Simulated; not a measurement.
**Two structures of Cl: comparison of enthalpies under pressure**

Program: an electronic-structure code, driven from Python. Level of theory: DFT PBEsol, plane waves, PAW. These are calculated values, not measurements.

## 1. The structure

Cl Pm-3m: It takes space group Pm-3m (No. 221, cubic). The conventional cell has a = 2.910 Å, b = 2.910 Å, c = 2.910 Å, α = 90.00°, β = 90.00°, γ = 90.00°. Around Cl (site symmetry m-3m) lie 6 Cl at 2.91 Å.

Cl Im-3m: Symmetry: Im-3m, No. 229, cubic system. Conventional cell: a = 3.550 Å, b = 3.550 Å, c = 3.550 Å, α = 90.00°, β = 90.00°, γ = 90.00°. Cl (site symmetry m-3m) is surrounded by 8 Cl at 3.07 Å.

No structure file is read: the coordinates are typed or built in the script.

## 2. The code

File cl_transition.py:

```python
"""Pressure at which two phases of Cl cross."""

from dataclasses import dataclass
import warnings

import dft
import numpy as np


@dataclass(frozen=True)
class RunConfig:
    kspacing: float = 0.27
    filling: str = "fermi_dirac"
    width_ev: float = 0.05


cfg = RunConfig()


def sc(first, a):
    return (
        dft.Lattice.cubic(a)
        .space_group(221)
        .atom(first, (0, 0, 0))
    )


def bcc(a_site, a):
    return (
        dft.Lattice.bcc(a)
        .space_group(229)
        .atom(a_site, (0, 0, 0))
        .primitive()
    )


def compute(name, crystal, pressure=0.0):
    calc = (
        crystal.calculation()
        .functional(dft.Functional.PBESOL)
        .basis(21 * dft.Ha)
        .kpoints(spacing=cfg.kspacing)
        .occupations(cfg.filling, width=cfg.width_ev)
    )
    calc = calc.relax(force_tolerance=0.03, max_steps=60, cell=True, pressure=pressure)
    return calc.run(threads=1)


def volume_per_atom(outcome):
    return abs(np.linalg.det(outcome.lattice.cell_ang)) / len(outcome.lattice.sites)

warnings.simplefilter("ignore", dft.DeckWarning)

phases = {}
phases["sc"] = sc("Cl", 2.91)
phases["bcc"] = bcc("Cl", 3.55)

# enthalpy per atom at each pressure
pressures = [0, 15, 30, 45]
enthalpy, volume = {name: [] for name in phases}, {name: [] for name in phases}
for p in pressures:
    for name, crystal in phases.items():
        o = compute(name, crystal, pressure=p)
        volume[name].append(volume_per_atom(o))
        enthalpy[name].append(o.report["energy_sigma0_ev"] / len(o.lattice.sites) + p * volume[name][-1] / 160.21766)
gap = np.array(enthalpy["bcc"]) - np.array(enthalpy["sc"])
rows = [(p, va, vb, 1000 * d) for p, va, vb, d in zip(pressures, volume["sc"], volume["bcc"], gap)]
print("| P (GPa) | V sc (A^3/atom) | V bcc (A^3/atom) | H(bcc) - H(sc) (meV/atom) |")
print("| --- | --- | --- | --- |")
for row in rows:
    print(f"| {row[0]:d} | {row[1]:.3f} | {row[2]:.3f} | {row[3]:+.1f} |")
crossings = [p0 - g0 * (p1 - p0) / (g1 - g0) for p0, p1, g0, g1 in zip(pressures, pressures[1:], gap, gap[1:]) if g0 * g1 < 0]
print("crossing near", [round(float(p), 1) for p in crossings], "GPa") if crossings else print("no crossing in this range")
```

## 3. What the engine is handed

The engine receives this input (first run):

```yaml
crystal:
  lattice:
    bravais: cubic
    a: 2.91
  space_group: 221
  atoms:
    - { symbol: Cl, position: [0.0, 0.0, 0.0] }
basis:
  ecutwfc: 571.4391111657479
kpoints:
  mp_grid:
    kspacing: 0.27
hamiltonian:
  xc: pbesol
scf:
  occupations:
    method: fermi_dirac
    width: 0.05
relax:
  f_tol: 0.03
  max_steps: 60
  cell:
    p_target: 0.0
```

## 4. The run

On the command line:

```bash
python cl_transition.py
```

**Question.** How long does this script take on 1 thread of Arm Neoverse V2, shared host, and how much memory does it need?

About 27 s, with a peak of 0.36 GiB.
